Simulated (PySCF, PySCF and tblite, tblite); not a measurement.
# C₇H₉N: a scan of pyramidal angle, part 2 of 4

PySCF and tblite. Atoms count from 0.

### 9 Shieldings, coordinate held at -26: B3LYP/pcSseg-1 in dimethylsulfoxide

Job settings and geometry (Å):

```
{"job": {"kind": "nmr", "xc": "B3LYP", "basis": "pcSseg-1", "solvent": "dimethylsulfoxide", "every": 1, "pop": false}, "charge": 0, "multiplicity": 1}
C      3.457965     0.290882    -0.298206
C      2.270296     0.127940    -0.230098
C      0.867958    -0.028316    -0.115696
C      0.257550    -1.148426    -0.508025
C     -1.227334    -1.343040    -0.378005
N     -1.858793    -0.346757     0.452253
C     -1.386037     0.989391     0.205277
C      0.118120     1.133327     0.488991
H      4.496719     0.418454    -0.367401
H      0.820021    -1.953652    -0.958184
H     -1.443750    -2.337330     0.020962
H     -1.676707    -1.288639    -1.382204
H     -1.951087    -0.592983     1.425987
H     -1.576140     1.210336    -0.850197
H     -1.961528     1.689299     0.814500
H      0.500520     2.071159     0.079769
H      0.299044     1.148546     1.569017
```

What it wrote:

```text
coarse grid: 14248 points
cycle   1  E = -326.6724795306  dE =  1.163e+00  |g| = 4.735e-01  |ddm| = 4.004e+00
cycle   2  E = -326.6732118867  dE = -7.324e-04  |g| = 4.865e-01  |ddm| = 1.101e+00
cycle   3  E = -326.7293247309  dE = -5.611e-02  |g| = 7.817e-02  |ddm| = 5.871e-01
cycle   4  E = -326.7304387087  dE = -1.114e-03  |g| = 2.406e-02  |ddm| = 9.852e-02
cycle   5  E = -326.7305615852  dE = -1.229e-04  |g| = 6.941e-03  |ddm| = 2.823e-02
cycle   6  E = -326.7305684107  dE = -6.826e-06  |g| = 4.114e-03  |ddm| = 9.282e-03
cycle   7  E = -326.7305725650  dE = -4.154e-06  |g| = 6.932e-04  |ddm| = 3.297e-03
final grid: 137800 points
cycle   8  E = -326.7967030943  dE = -4.091e-05  |g| = 5.925e-03  |ddm| = 4.339e-02
cycle   9  E = -326.7966998282  dE =  3.266e-06  |g| = 7.052e-03  |ddm| = 1.421e-02
cycle  10  E = -326.7967119230  dE = -1.209e-05  |g| = 8.259e-04  |ddm| = 8.091e-03
cycle  11  E = -326.7967120583  dE = -1.353e-07  |g| = 3.859e-04  |ddm| = 1.006e-03
cycle  12  E = -326.7967120920  dE = -3.378e-08  |g| = 1.136e-04  |ddm| = 3.793e-04
cycle  13  E = -326.7967120950  dE = -2.991e-09  |g| = 3.151e-05  |ddm| = 1.187e-04
cycle  14  E = -326.7967120952  dE = -2.093e-10  |g| = 1.127e-05  |ddm| = 3.333e-05
converged SCF energy = -326.7967120952

GIAO shielding tensors (ppm)
atom      isotropic    diamagn.    paramagn.     s11        s22        s33       span
  0 C      100.157     258.326    -158.169     40.715     50.067    209.688    168.973
  1 C       91.906     249.824    -157.918    -17.514     -5.965    299.197    316.711
  2 C       56.663     262.004    -205.341    -48.743     64.047    154.685    203.428
  3 C       31.450     252.555    -221.104    -91.760     33.634    152.477    244.237
  4 C      131.474     243.086    -111.612    113.535    132.438    148.450     34.915
  5 N      232.351     322.451     -90.100    186.959    229.492    280.602     93.643
  6 C      135.094     243.725    -108.631    117.671    133.163    154.450     36.780
  7 C      148.383     245.817     -97.433    131.430    155.660    158.058     26.628
  8 H       28.984      33.884      -4.899     24.844     24.975     37.133     12.289
  9 H       25.142      31.670      -6.528     23.175     24.139     28.113      4.938
 10 H       28.147      27.685       0.463     23.743     26.981     33.718      9.976
 11 H       27.949      27.698       0.251     22.790     27.283     33.774     10.984
 12 H       30.866      32.967      -2.100     23.031     28.494     41.075     18.044
 13 H       28.879      29.612      -0.733     23.719     28.651     34.267     10.548
 14 H       28.458      28.107       0.351     23.320     27.805     34.250     10.931
 15 H       29.991      29.618       0.373     25.920     29.280     34.771      8.850
 16 H       29.619      29.638      -0.018     26.333     28.294     34.231      7.898
```

Run time: 19 s. Hardware: 1 thread of Intel Xeon 6975P-C, shared host; peak memory 0.92 GiB.

Key values: HOMO -5.92 eV, LUMO -0.74 eV; dipole 0.98 D.

### 10 Shieldings, coordinate held at 34.6: B3LYP/pcSseg-1 in dimethylsulfoxide

Job settings and geometry (Å):

```
{"job": {"kind": "nmr", "xc": "B3LYP", "basis": "pcSseg-1", "solvent": "dimethylsulfoxide", "every": 1, "pop": false}, "charge": 0, "multiplicity": 1}
C      3.474504     0.344804    -0.455692
C      2.302290     0.150346    -0.281899
C      0.915236    -0.032392    -0.075048
C      0.291034    -1.151250    -0.444225
C     -1.176485    -1.361954    -0.250804
N     -1.739579    -0.373293     0.652711
C     -1.323138     0.967924     0.282142
C      0.169205     1.099701     0.577795
H      4.500541     0.498034    -0.610097
H      0.829648    -1.953427    -0.927834
H     -1.351935    -2.354928     0.177896
H     -1.657442    -1.348493    -1.250475
H     -2.752620    -0.440768     0.628875
H     -1.501951     1.181439    -0.787238
H     -1.890636     1.688865     0.875749
H      0.550256     2.057962     0.218403
H      0.329558     1.054787     1.658158
```

What it wrote:

```text
coarse grid: 14248 points
cycle   1  E = -326.6762308023  dE =  1.154e+00  |g| = 4.660e-01  |ddm| = 4.015e+00
cycle   2  E = -326.6757631394  dE =  4.677e-04  |g| = 4.825e-01  |ddm| = 1.048e+00
cycle   3  E = -326.7315277549  dE = -5.576e-02  |g| = 7.933e-02  |ddm| = 5.353e-01
cycle   4  E = -326.7326777972  dE = -1.150e-03  |g| = 2.458e-02  |ddm| = 9.038e-02
cycle   5  E = -326.7328101961  dE = -1.324e-04  |g| = 5.287e-03  |ddm| = 2.618e-02
cycle   6  E = -326.7328152413  dE = -5.045e-06  |g| = 1.950e-03  |ddm| = 6.094e-03
final grid: 137800 points
cycle   7  E = -326.7989886187  dE = -4.082e-05  |g| = 7.138e-03  |ddm| = 4.471e-02
cycle   8  E = -326.7989775995  dE =  1.102e-05  |g| = 9.713e-03  |ddm| = 1.609e-02
cycle   9  E = -326.7990010988  dE = -2.350e-05  |g| = 1.912e-03  |ddm| = 9.658e-03
cycle  10  E = -326.7990019557  dE = -8.568e-07  |g| = 3.780e-04  |ddm| = 1.628e-03
cycle  11  E = -326.7990019884  dE = -3.274e-08  |g| = 8.667e-05  |ddm| = 4.196e-04
cycle  12  E = -326.7990019901  dE = -1.735e-09  |g| = 2.800e-05  |ddm| = 1.019e-04
cycle  13  E = -326.7990019903  dE = -1.583e-10  |g| = 7.508e-06  |ddm| = 2.530e-05
converged SCF energy = -326.7990019903

GIAO shielding tensors (ppm)
atom      isotropic    diamagn.    paramagn.     s11        s22        s33       span
  0 C       99.291     258.108    -158.817     39.957     49.508    208.408    168.451
  1 C       92.123     248.786    -156.663    -17.776     -5.188    299.332    317.107
  2 C       57.223     262.160    -204.937    -46.715     63.174    155.211    201.926
  3 C       33.722     250.772    -217.049    -86.745     39.382    148.531    235.276
  4 C      129.051     244.401    -115.350    107.090    133.809    146.256     39.166
  5 N      212.973     318.734    -105.760    191.994    201.070    245.856     53.862
  6 C      133.143     245.583    -112.440    112.835    133.520    153.073     40.238
  7 C      146.144     244.082     -97.937    133.822    149.406    155.205     21.383
  8 H       28.938      33.697      -4.758     24.841     24.943     37.031     12.190
  9 H       25.220      31.125      -5.905     23.591     23.909     28.161      4.570
 10 H       27.977      27.506       0.472     23.695     26.440     33.796     10.101
 11 H       27.868      28.294      -0.426     23.271     26.726     33.607     10.336
 12 H       30.312      29.765       0.547     21.625     28.651     40.658     19.033
 13 H       29.004      30.256      -1.252     24.363     28.325     34.326      9.963
 14 H       28.618      28.537       0.081     24.286     27.419     34.150      9.864
 15 H       29.813      29.144       0.669     25.414     29.328     34.696      9.282
 16 H       29.345      28.602       0.742     26.050     27.771     34.212      8.162
```

Wall time 18 s (1 thread of Intel Xeon 6975P-C, shared host); peak memory 0.92 GiB.

In short: HOMO -6.28 eV, LUMO -0.77 eV; dipole 2.30 D.

### 11 Shieldings, coordinate held at 13.4: B3LYP/pcSseg-1 in dimethylsulfoxide

Job settings and geometry (Å):

```
{"job": {"kind": "nmr", "xc": "B3LYP", "basis": "pcSseg-1", "solvent": "dimethylsulfoxide", "every": 1, "pop": false}, "charge": 0, "multiplicity": 1}
C      3.463859     0.346402    -0.451946
C      2.288362     0.154499    -0.298271
C      0.901008    -0.029648    -0.092457
C      0.280772    -1.146508    -0.476566
C     -1.182218    -1.384131    -0.278381
N     -1.783633    -0.327997     0.477956
C     -1.325736     1.007911     0.238369
C      0.163736     1.093783     0.585306
H      4.492135     0.497908    -0.592330
H      0.825053    -1.935016    -0.976613
H     -1.327100    -2.331738     0.254549
H     -1.641122    -1.510122    -1.285311
H     -2.693913    -0.477954     0.867829
H     -1.458828     1.307447    -0.819205
H     -1.900336     1.698281     0.858567
H      0.577258     2.055175     0.273020
H      0.294471     1.004780     1.667353
```

What it wrote:

```text
coarse grid: 14248 points
cycle   1  E = -326.6681953254  dE =  1.192e+00  |g| = 4.775e-01  |ddm| = 4.020e+00
cycle   2  E = -326.6629657110  dE =  5.230e-03  |g| = 5.159e-01  |ddm| = 1.113e+00
cycle   3  E = -326.7256781015  dE = -6.271e-02  |g| = 7.955e-02  |ddm| = 6.081e-01
cycle   4  E = -326.7268558868  dE = -1.178e-03  |g| = 2.406e-02  |ddm| = 9.492e-02
cycle   5  E = -326.7269844503  dE = -1.286e-04  |g| = 4.868e-03  |ddm| = 2.637e-02
cycle   6  E = -326.7269887618  dE = -4.311e-06  |g| = 1.681e-03  |ddm| = 5.817e-03
final grid: 137800 points
cycle   7  E = -326.7930058275  dE = -4.080e-05  |g| = 6.659e-03  |ddm| = 4.375e-02
cycle   8  E = -326.7930003045  dE =  5.523e-06  |g| = 8.245e-03  |ddm| = 1.574e-02
cycle   9  E = -326.7930170575  dE = -1.675e-05  |g| = 6.370e-04  |ddm| = 8.803e-03
cycle  10  E = -326.7930171325  dE = -7.491e-08  |g| = 3.184e-04  |ddm| = 8.417e-04
cycle  11  E = -326.7930171534  dE = -2.090e-08  |g| = 1.230e-04  |ddm| = 3.157e-04
cycle  12  E = -326.7930171569  dE = -3.535e-09  |g| = 3.259e-05  |ddm| = 1.193e-04
cycle  13  E = -326.7930171571  dE = -2.238e-10  |g| = 8.450e-06  |ddm| = 3.221e-05
converged SCF energy = -326.7930171571

GIAO shielding tensors (ppm)
atom      isotropic    diamagn.    paramagn.     s11        s22        s33       span
  0 C       99.864     258.106    -158.242     40.737     50.298    208.557    167.820
  1 C       91.709     249.238    -157.529    -18.618     -5.486    299.231    317.849
  2 C       57.640     261.846    -204.205    -45.025     62.258    155.689    200.714
  3 C       33.417     251.378    -217.961    -87.450     38.419    149.282    236.732
  4 C      132.136     242.431    -110.295    110.371    138.213    147.825     37.454
  5 N      235.126     322.805     -87.679    189.557    239.511    276.309     86.752
  6 C      137.633     243.509    -105.876    118.431    141.123    153.345     34.914
  7 C      144.973     244.285     -99.312    130.701    150.722    153.497     22.796
  8 H       28.949      33.739      -4.791     24.849     24.950     37.048     12.199
  9 H       25.232      31.122      -5.890     23.597     24.021     28.079      4.482
 10 H       27.753      27.302       0.451     23.566     26.170     33.523      9.957
 11 H       27.533      27.140       0.393     22.191     26.479     33.929     11.738
 12 H       30.497      30.919      -0.422     21.145     28.422     41.925     20.780
 13 H       28.808      29.347      -0.539     23.389     28.221     34.812     11.423
 14 H       28.633      28.176       0.458     24.232     27.589     34.079      9.847
 15 H       29.874      29.282       0.592     25.404     29.410     34.808      9.404
 16 H       29.409      28.799       0.610     26.168     27.770     34.289      8.121
```

Run time: 18 s. Hardware: 1 thread of Intel Xeon 6975P-C, shared host; peak memory 0.89 GiB.

Key values: HOMO -5.67 eV, LUMO -0.73 eV; dipole 2.12 D.

### 12 Shieldings, coordinate held at -13.5: B3LYP/pcSseg-1 in dimethylsulfoxide

Job settings and geometry (Å):

```
{"job": {"kind": "nmr", "xc": "B3LYP", "basis": "pcSseg-1", "solvent": "dimethylsulfoxide", "every": 1, "pop": false}, "charge": 0, "multiplicity": 1}
C      3.458131     0.322232    -0.398384
C      2.277463     0.147487    -0.265968
C      0.883974    -0.026725    -0.090116
C      0.270294    -1.144274    -0.486357
C     -1.207336    -1.363548    -0.333924
N     -1.843739    -0.320066     0.415774
C     -1.352311     1.005413     0.195771
C      0.138001     1.109067     0.563320
H      4.490667     0.460122    -0.521089
H      0.825044    -1.932656    -0.975181
H     -1.389085    -2.328969     0.147002
H     -1.645785    -1.419886    -1.348327
H     -2.319951    -0.539347     1.267342
H     -1.467043     1.246001    -0.869766
H     -1.942848     1.716092     0.776112
H      0.556359     2.065291     0.241713
H      0.257733     1.039165     1.648915
```

What it wrote:

```text
coarse grid: 14248 points
cycle   1  E = -326.6662424925  dE =  1.185e+00  |g| = 4.795e-01  |ddm| = 4.011e+00
cycle   2  E = -326.6630620460  dE =  3.180e-03  |g| = 5.097e-01  |ddm| = 1.142e+00
cycle   3  E = -326.7242715558  dE = -6.121e-02  |g| = 7.847e-02  |ddm| = 6.365e-01
cycle   4  E = -326.7254111705  dE = -1.140e-03  |g| = 2.379e-02  |ddm| = 9.916e-02
cycle   5  E = -326.7255351717  dE = -1.240e-04  |g| = 5.455e-03  |ddm| = 2.705e-02
cycle   6  E = -326.7255402572  dE = -5.086e-06  |g| = 2.219e-03  |ddm| = 7.505e-03
final grid: 137800 points
cycle   7  E = -326.7918159857  dE = -3.680e-05  |g| = 7.693e-03  |ddm| = 4.278e-02
cycle   8  E = -326.7917959236  dE =  2.006e-05  |g| = 1.171e-02  |ddm| = 1.977e-02
cycle   9  E = -326.7918302751  dE = -3.435e-05  |g| = 2.387e-03  |ddm| = 1.202e-02
cycle  10  E = -326.7918316334  dE = -1.358e-06  |g| = 3.213e-04  |ddm| = 1.985e-03
cycle  11  E = -326.7918316555  dE = -2.209e-08  |g| = 1.045e-04  |ddm| = 4.602e-04
cycle  12  E = -326.7918316579  dE = -2.401e-09  |g| = 4.143e-05  |ddm| = 1.298e-04
cycle  13  E = -326.7918316583  dE = -3.915e-10  |g| = 1.259e-05  |ddm| = 4.379e-05
converged SCF energy = -326.7918316583

GIAO shielding tensors (ppm)
atom      isotropic    diamagn.    paramagn.     s11        s22        s33       span
  0 C      100.318     258.248    -157.929     41.429     50.635    208.891    167.462
  1 C       91.645     249.628    -157.982    -18.404     -5.851    299.190    317.594
  2 C       56.742     261.789    -205.047    -46.822     62.357    154.692    201.515
  3 C       31.786     252.199    -220.413    -90.873     34.637    151.595    242.468
  4 C      132.271     242.208    -109.937    111.005    136.596    149.213     38.209
  5 N      243.493     323.434     -79.941    188.635    257.041    284.804     96.169
  6 C      136.704     243.215    -106.511    117.993    139.196    152.923     34.930
  7 C      146.769     245.070     -98.300    129.509    153.189    157.609     28.100
  8 H       28.964      33.841      -4.877     24.853     24.965     37.073     12.221
  9 H       25.214      31.479      -6.265     23.476     24.095     28.071      4.594
 10 H       27.945      27.469       0.476     23.866     26.601     33.368      9.502
 11 H       27.641      27.188       0.452     21.809     27.169     33.944     12.135
 12 H       30.594      32.430      -1.837     22.012     27.923     41.846     19.835
 13 H       28.859      29.398      -0.539     23.251     28.696     34.631     11.379
 14 H       28.515      28.048       0.468     23.665     27.802     34.080     10.415
 15 H       29.998      29.566       0.431     25.739     29.382     34.872      9.133
 16 H       29.630      29.319       0.311     26.550     27.975     34.365      7.815
```

It took 18 s on 1 thread of Intel Xeon 6975P-C, shared host; peak memory 0.91 GiB.

In short: HOMO -5.64 eV, LUMO -0.71 eV; dipole 1.66 D.

### 13 Shieldings, coordinate held at -35: B3LYP/pcSseg-1 in dimethylsulfoxide

Job settings and geometry (Å):

```
{"job": {"kind": "nmr", "xc": "B3LYP", "basis": "pcSseg-1", "solvent": "dimethylsulfoxide", "every": 1, "pop": false}, "charge": 0, "multiplicity": 1}
C      3.451190     0.288499    -0.285451
C      2.264037     0.124272    -0.211233
C      0.861233    -0.031895    -0.105224
C      0.247016    -1.147306    -0.503249
C     -1.238115    -1.332804    -0.385173
N     -1.895753    -0.351635     0.461879
C     -1.396121     0.982711     0.187962
C      0.099917     1.124557     0.493639
H      4.489699     0.416330    -0.359689
H      0.805832    -1.959195    -0.945806
H     -1.463087    -2.332847    -0.003683
H     -1.685244    -1.259966    -1.387300
H     -1.722696    -0.575465     1.438351
H     -1.576759     1.186266    -0.871733
H     -1.975380     1.697446     0.778324
H      0.485350     2.066670     0.097520
H      0.261297     1.134930     1.577535
```

What it wrote:

```text
coarse grid: 14248 points
cycle   1  E = -326.6771379079  dE =  1.144e+00  |g| = 4.650e-01  |ddm| = 3.997e+00
cycle   2  E = -326.6810580328  dE = -3.920e-03  |g| = 4.625e-01  |ddm| = 1.048e+00
cycle   3  E = -326.7322533109  dE = -5.120e-02  |g| = 7.649e-02  |ddm| = 5.316e-01
cycle   4  E = -326.7333010126  dE = -1.048e-03  |g| = 2.493e-02  |ddm| = 9.448e-02
cycle   5  E = -326.7334279226  dE = -1.269e-04  |g| = 8.547e-03  |ddm| = 2.956e-02
cycle   6  E = -326.7334391539  dE = -1.123e-05  |g| = 4.989e-03  |ddm| = 1.059e-02
cycle   7  E = -326.7334452690  dE = -6.115e-06  |g| = 6.652e-04  |ddm| = 3.927e-03
final grid: 137800 points
cycle   8  E = -326.7992328582  dE = -4.150e-05  |g| = 5.899e-03  |ddm| = 4.226e-02
cycle   9  E = -326.7992298053  dE =  3.053e-06  |g| = 6.940e-03  |ddm| = 1.320e-02
cycle  10  E = -326.7992417377  dE = -1.193e-05  |g| = 6.586e-04  |ddm| = 7.748e-03
cycle  11  E = -326.7992418273  dE = -8.963e-08  |g| = 3.060e-04  |ddm| = 9.029e-04
cycle  12  E = -326.7992418478  dE = -2.047e-08  |g| = 1.148e-04  |ddm| = 3.186e-04
cycle  13  E = -326.7992418508  dE = -2.997e-09  |g| = 3.291e-05  |ddm| = 1.139e-04
cycle  14  E = -326.7992418510  dE = -2.372e-10  |g| = 1.279e-05  |ddm| = 3.500e-05
converged SCF energy = -326.7992418510

GIAO shielding tensors (ppm)
atom      isotropic    diamagn.    paramagn.     s11        s22        s33       span
  0 C       99.567     258.372    -158.805     40.159     49.434    209.108    168.949
  1 C       92.253     249.597    -157.344    -16.975     -5.505    299.239    316.214
  2 C       56.753     262.449    -205.696    -48.961     64.303    154.919    203.880
  3 C       31.692     252.753    -221.060    -91.485     35.193    151.367    242.852
  4 C      129.819     243.686    -113.867    114.220    127.608    147.629     33.410
  5 N      219.564     322.608    -103.043    185.487    200.632    272.574     87.087
  6 C      133.390     244.439    -111.048    118.102    128.136    153.933     35.831
  7 C      148.102     246.252     -98.150    131.608    155.906    156.791     25.183
  8 H       28.954      33.895      -4.941     24.834     24.955     37.074     12.240
  9 H       25.155      31.800      -6.645     23.208     24.111     28.146      4.937
 10 H       28.208      27.833       0.375     23.660     27.108     33.855     10.195
 11 H       28.104      28.026       0.079     23.430     27.221     33.662     10.232
 12 H       31.054      33.198      -2.144     23.973     29.209     39.981     16.008
 13 H       28.988      29.938      -0.951     24.399     28.457     34.107      9.707
 14 H       28.487      28.275       0.212     23.269     27.839     34.352     11.083
 15 H       29.903      29.706       0.197     25.859     29.178     34.671      8.813
 16 H       29.554      29.763      -0.209     26.309     28.175     34.179      7.870
```

It took 18 s on 1 thread of Intel Xeon 6975P-C, shared host; peak memory 0.92 GiB.

Key values: HOMO -6.27 eV, LUMO -0.77 eV; dipole 0.57 D.

[end of part 2 of 4]
